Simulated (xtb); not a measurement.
**C2H6ClFSi (SMILES FC[SiH2]CCl), step by step**

Wanted: a geometry optimisation (GFN2-xTB), then the harmonic vibrations, then the harmonic vibrations of C2H6ClFSi. 

Program for the calculation: xtb 6.7.1.

## 1. The structure to begin with

The species is C2H6ClFSi (11 atoms), meant as a singlet with charge 0. SMILES: `FC[SiH2]CCl`. The coordinates come from a GFN2-xTB relaxation. This is one conformer, not always the lowest. The run starts from this shape.

Bond lengths: F1–C2 1.383 Å, C2–Si3 1.918 Å, Si3–C4 1.912 Å, C4–Cl5 1.789 Å, C2–H6 1.092 Å, C2–H7 1.093 Å, Si3–H8 1.464 Å, Si3–H9 1.462 Å, C4–H10 1.087 Å, C4–H11 1.088 Å. Some angles: F1–C2–Si3 109.3°, C2–Si3–C4 106.7°, Si3–C4–Cl5 108.4°, F1–C2–H6 106.3°, F1–C2–H7 106.3°, Si3–C2–H6 112.9°, Si3–C2–H7 113.1°, C2–Si3–H8 109.1°, C2–Si3–H9 108.6°, C4–Si3–H8 108.7°.

## 2. A geometry optimisation at GFN2-xTB (ALPB phenol) (run 1)

File struc.xyz:

```xyz
11
start
F     -2.204690     0.396050     0.051980
C     -1.081630     1.037690    -0.436720
Si     0.293040    -0.256900    -0.771760
C      0.834700    -0.936460     0.931040
Cl     1.668090     0.371900     1.821500
H     -1.398390     1.564030    -1.339480
H     -0.798620     1.777250     0.316110
H     -0.266350    -1.355970    -1.559990
H      1.418730     0.414230    -1.419080
H      1.538920    -1.761300     0.857130
H     -0.003800    -1.250510     1.549280
```

Command:

```bash
$ xtb struc.xyz --alpb phenol --gfn 2 -o vtight -P 1 > out.txt 2> xtb.err
```

Log:

```text
* xtb version 6.7.1
   ID    Z sym.   atoms
    1    9 F      1
    2    6 C      2, 4
    3   14 Si     3
    4   17 Cl     5
    5    1 H      6-11

           -------------------------------------------------
          |                Calculation Setup                |
           -------------------------------------------------

          program call               : xtb struc.xyz --alpb phenol --gfn 2 -o vtight -P 1
          coordinate file            : struc.xyz
          omp threads                :                     1

           -------------------------------------------------
          |                 G F N 2 - x T B                 |
           -------------------------------------------------

      * Hamiltonian:
        H0-scaling (s, p, d)           1.850000    2.230000    2.230000
        zeta-weighting                 0.500000
      * Dispersion:
        s8                             2.700000
        a1                             0.520000
        a2                             5.000000
        s9                             5.000000
      * Repulsion:
        kExp                           1.500000    1.000000
        rExp                           1.000000
      * Coulomb:
        alpha                          2.000000
        third order                    shell-resolved
        anisotropic                    true
        a3                             3.000000
        a5                             4.000000
        cn-shift                       1.200000
        cn-exp                         4.000000
        max-rad                        5.000000

      * Solvation model:               ALPB
        Solvent                        phenol
        Parameter file                 internal GFN2-xTB/ALPB
        Dielectric constant                1.2400E+01
        Reference state                gsolv [1 M gas/solution]
        Free energy shift                  2.4277E-03 Eh       1.5234E+00 kcal/mol
        Temperature                        2.9815E+02 K
        Density                            1.0700E+00 kg/L
        Solvent mass                       9.4110E+01 g/mol
        Interaction kernel             P16
        Born radius scaling (c1)           1.2988E+00
        Born radii integrator          GBOBC
        Born offset                        0.0000E+00 a0       0.0000E+00 AA
        H-bond correction              true
        Ion screening                  false
        Surface tension                    1.0000E-05 Eh       1.5569E+01 dyn/cm
        Grid points                               230 per atom

          ...................................................
          :                      SETUP                      :
          :.................................................:
          :  # basis functions                  38          :
          :  # atomic orbitals                  36          :
          :  # shells                           18          :
          :  # electrons                        32          :
          :  max. iterations                   250          :
          :  Hamiltonian                  GFN2-xTB          :
          :  restarted?                      false          :
          :  GBSA solvation                   true          :
          :  PC potential                    false          :
          :  electronic temp.          300.0000000     K    :
          :  accuracy                    1.0000000          :
          :  -> integral cutoff          0.2500000E+02      :
          :  -> integral neglect         0.1000000E-07      :
          :  -> SCF convergence          0.1000000E-05 Eh   :
          :  -> wf. convergence          0.1000000E-03 e    :
          :  Broyden damping             0.4000000          :
          :  net charge                          0          :
          :  unpaired electrons                  0          :
          ...................................................

 iter      E             dE          RMSdq      gap      omega  full diag
   1    -18.3802872 -0.183803E+02  0.605E+00    6.05       0.0  T
   2    -18.4585816 -0.782944E-01  0.301E+00    5.43       1.0  T
   3    -18.4591767 -0.595061E-03  0.185E+00    5.72       1.0  T
[... 10 lines of this table left out ...]
  14    -18.4611254 -0.157222E-09  0.410E-04    5.59      73.5  T

   *** convergence criteria satisfied after 14 iterations ***

         #    Occupation            Energy/Eh            Energy/eV
      -------------------------------------------------------------
         1        2.0000           -1.0649497             -28.9788
       ...           ...                  ...                  ...
        10        2.0000           -0.5069966             -13.7961
        11        2.0000           -0.4675274             -12.7221
        12        2.0000           -0.4571150             -12.4387
[... 8 lines of this table left out ...]
        21                         -0.0935219              -2.5449
       ...                                ...                  ...
        36                          0.6885240              18.7357
      -------------------------------------------------------------
                  HL-Gap            0.2054571 Eh            5.5908 eV
             Fermi-level           -0.3056520 Eh           -8.3172 eV

[... 12 lines left out ...]
         :: total energy             -18.342793865489 Eh    ::
[... 45 lines left out ...]
          :   energy convergence         0.1000000E-06 Eh   :
          :   grad. convergence          0.2000000E-03 Eh/α :
[... 26 lines left out ...]
 * total energy  :   -18.3427939 Eh     change       -0.7080843E-09 Eh
[... 16 lines left out ...]
 * total energy  :   -18.3430347 Eh     change       -0.2408312E-03 Eh
[... 16 lines left out ...]
 * total energy  :   -18.3431115 Eh     change       -0.7680798E-04 Eh
[... 16 lines left out ...]
 * total energy  :   -18.3431230 Eh     change       -0.1150015E-04 Eh
[... 17 lines left out ...]
 * total energy  :   -18.3431293 Eh     change       -0.6311745E-05 Eh
[... 17 lines left out ...]
 * total energy  :   -18.3431351 Eh     change       -0.5778980E-05 Eh
[... 17 lines left out ...]
 * total energy  :   -18.3431407 Eh     change       -0.5646913E-05 Eh
[... 17 lines left out ...]
 * total energy  :   -18.3431454 Eh     change       -0.4667627E-05 Eh
[... 17 lines left out ...]
 * total energy  :   -18.3431477 Eh     change       -0.2295788E-05 Eh
[... 16 lines left out ...]
 * total energy  :   -18.3431483 Eh     change       -0.5525096E-06 Eh
[... 15 lines left out ...]
 * total energy  :   -18.3431483 Eh     change       -0.4993095E-07 Eh
[... 4 lines left out ...]
   *** GEOMETRY OPTIMIZATION CONVERGED AFTER 11 ITERATIONS ***
[... 2 lines left out ...]
 total energy gain   :        -0.0003544 Eh       -0.2224 kcal/mol
[... 15 lines left out ...]
 final structure:
[... 37 lines left out ...]
          |                Final Singlepoint                |
[... 18 lines left out ...]
          :  -> SCF convergence          0.1000000E-05 Eh   :
          :  -> wf. convergence          0.1000000E-03 e    :
[... 10 lines left out ...]
   *** convergence criteria satisfied after 3 iterations ***
[... 25 lines left out ...]
         :::::::::::::::::::::::::::::::::::::::::::::::::::::
         ::                     SUMMARY                     ::
         :::::::::::::::::::::::::::::::::::::::::::::::::::::
         :: total energy             -18.343148309211 Eh    ::
         :: total w/o Gsasa/hb       -18.341512907547 Eh    ::
         :: gradient norm              0.000040206322 Eh/a0 ::
         :: HOMO-LUMO gap              5.540373900911 eV    ::
         ::.................................................::
         :: SCC energy               -18.459843866085 Eh    ::
         :: -> isotropic ES            0.045153124890 Eh    ::
         :: -> anisotropic ES         -0.002707528369 Eh    ::
         :: -> anisotropic XC          0.000315047603 Eh    ::
         :: -> dispersion             -0.006481859763 Eh    ::
         :: -> Gsolv                  -0.013385405256 Eh    ::
         ::    -> Gelec               -0.011750003592 Eh    ::
         ::    -> Gsasa               -0.003970075150 Eh    ::
         ::    -> Ghb                 -0.000093014338 Eh    ::
         ::    -> Gshift               0.002427687824 Eh    ::
         :: repulsion energy           0.116695556874 Eh    ::
         :: add. restraining           0.000000000000 Eh    ::
         :: total charge               0.000000000000 e     ::
         :::::::::::::::::::::::::::::::::::::::::::::::::::::

           -------------------------------------------------
          |                Property Printout                |
           -------------------------------------------------

    * Orbital Energies and Occupations

         #    Occupation            Energy/Eh            Energy/eV
      -------------------------------------------------------------
         1        2.0000           -1.0644362             -28.9648
       ...           ...                  ...                  ...
         4        2.0000           -0.6043818             -16.4461
         5        2.0000           -0.5879503             -15.9989
         6        2.0000           -0.5408283             -14.7167
[... 20 lines of this table left out ...]
        27                          0.0549472               1.4952
       ...                                ...                  ...
        36                          0.6736903              18.3320
      -------------------------------------------------------------
                  HL-Gap            0.2036050 Eh            5.5404 eV
             Fermi-level           -0.3069116 Eh           -8.3515 eV

     #   Z          covCN         q      C6AA      α(0)
     1   9 F        0.788    -0.320    12.554     4.185
     2   6 C        3.501    -0.002    22.217     6.992
     3  14 Si       3.658     0.478    97.981    18.974
[... 7 lines of this table left out ...]
    11   1 H        0.925     0.065     2.146     2.291

 Mol. C6AA /au·bohr⁶  :       1812.357867
 Mol. C8AA /au·bohr⁸  :      61263.890484
 Mol. α(0) /au        :         68.022844

Wiberg/Mayer (AO) data.
largest (>0.10) Wiberg bond orders for each atom

 ---------------------------------------------------------------------------
     #   Z sym  total        # sym  WBO       # sym  WBO       # sym  WBO
 ---------------------------------------------------------------------------
     1   9 F    0.947 --     2 C    0.910
     2   6 C    3.821 --     6 H    0.986     7 H    0.982     1 F    0.910
                             3 Si   0.848
     3  14 Si   3.525 --     9 H    0.894     8 H    0.892     4 C    0.851
                             2 C    0.848
     4   6 C    3.860 --    10 H    0.992    11 H    0.987     5 Cl   0.935
                             3 Si   0.851
     5  17 Cl   0.970 --     4 C    0.935
     6   1 H    0.997 --     2 C    0.986
     7   1 H    0.997 --     2 C    0.982
     8   1 H    1.000 --     3 Si   0.892
     9   1 H    0.999 --     3 Si   0.894
    10   1 H    0.996 --     4 C    0.992
    11   1 H    0.996 --     4 C    0.987
 ---------------------------------------------------------------------------

Topologies differ in total number of bonds
Writing topology from bond orders to xtbtopo.mol

molecular dipole:
                 x           y           z       tot (Debye)
 q only:        0.540      -0.542      -1.619
   full:        0.501      -0.319      -1.038       3.040
molecular quadrupole (traceless):
                xx          xy          yy          xz          yz          zz
 q only:       -6.965      -1.100       6.139      -3.748      -1.960       0.827
  q+dip:       -7.303      -1.858       6.474      -1.745      -2.534       0.829
   full:       -7.302      -2.241       6.338      -1.427      -2.541       0.964

           -------------------------------------------------
          |                Geometry Summary                 |
           -------------------------------------------------

      molecular mass/u    :      112.6059558
   center of mass at/Å    :        0.1968824       0.1249868       0.4629453
  moments of inertia/u·Å² :        0.1109534E+03   0.3197389E+03   0.3701426E+03
rotational constants/cm⁻¹ :        0.1519343E+00   0.5272312E-01   0.4554362E-01

 * 9 selected distances

     #   Z          #   Z                                           value/Å
     2   6 C        3  14 Si                                      1.9236175 (max)
     3  14 Si       4   6 C                                       1.9180666
     4   6 C        5  17 Cl                                      1.7999573
     2   6 C        6   1 H                                       1.0905604
     2   6 C        7   1 H                                       1.0916135
     3  14 Si       8   1 H                                       1.4632673
     3  14 Si       9   1 H                                       1.4607656
     4   6 C       10   1 H                                       1.0865536 (min)
     4   6 C       11   1 H                                       1.0880080

 * 4 distinct bonds (by element types)

   Z      Z             #   av. dist./Å        max./Å        min./Å
   1 H    6 C           4     1.0891839     1.0916135     1.0865536
   1 H   14 Si          2     1.4620165     1.4632673     1.4607656
   6 C   14 Si          2     1.9208421     1.9236175     1.9180666
   6 C   17 Cl          1     1.7999573     1.7999573     1.7999573

optimized geometry written to: xtbopt.xyz

           -------------------------------------------------
          | TOTAL ENERGY              -18.343148309211 Eh   |
          | GRADIENT NORM               0.000040206322 Eh/α |
          | HOMO-LUMO GAP               5.540373900911 eV   |
           -------------------------------------------------

------------------------------------------------------------------------
------------------------------------------------------------------------
 total:
 * wall-time:     0 d,  0 h,  0 min,  0.088 sec
 *  cpu-time:     0 d,  0 h,  0 min,  0.087 sec
 * ratio c/w:     0.991 speedup
 SCF:
 * wall-time:     0 d,  0 h,  0 min,  0.008 sec
 *  cpu-time:     0 d,  0 h,  0 min,  0.008 sec
 * ratio c/w:     1.000 speedup
 ANC optimizer:
 * wall-time:     0 d,  0 h,  0 min,  0.072 sec
 *  cpu-time:     0 d,  0 h,  0 min,  0.072 sec
 * ratio c/w:     0.989 speedup
```

Standard error:

```text
normal termination of xtb
```

Wall time 0.11 s (1 thread of Intel Xeon 6975P-C (Granite Rapids), shared host).

The path in brief:

```csv
step,energy from the first frame kept (eV)
0,0.0000
1,-0.0066
2,-0.0086
3,-0.0090
4,-0.0091
5,-0.0093
6,-0.0094
7,-0.0096
8,-0.0096
9,-0.0096
10,-0.0096
```

After the run. Bond lengths: F1–C2 1.397 Å, C2–Si3 1.924 Å, Si3–C4 1.918 Å, C4–Cl5 1.800 Å, C2–H6 1.091 Å, C2–H7 1.092 Å, Si3–H8 1.463 Å, Si3–H9 1.461 Å, C4–H10 1.087 Å, C4–H11 1.088 Å. Some angles: F1–C2–Si3 110.1°, C2–Si3–C4 107.3°, Si3–C4–Cl5 110.2°, F1–C2–H6 105.6°, F1–C2–H7 105.7°, Si3–C2–H6 112.9°, Si3–C2–H7 113.2°, C2–Si3–H8 108.9°, C2–Si3–H9 107.4°, C4–Si3–H8 107.3°.

[end of part 1 of 2]
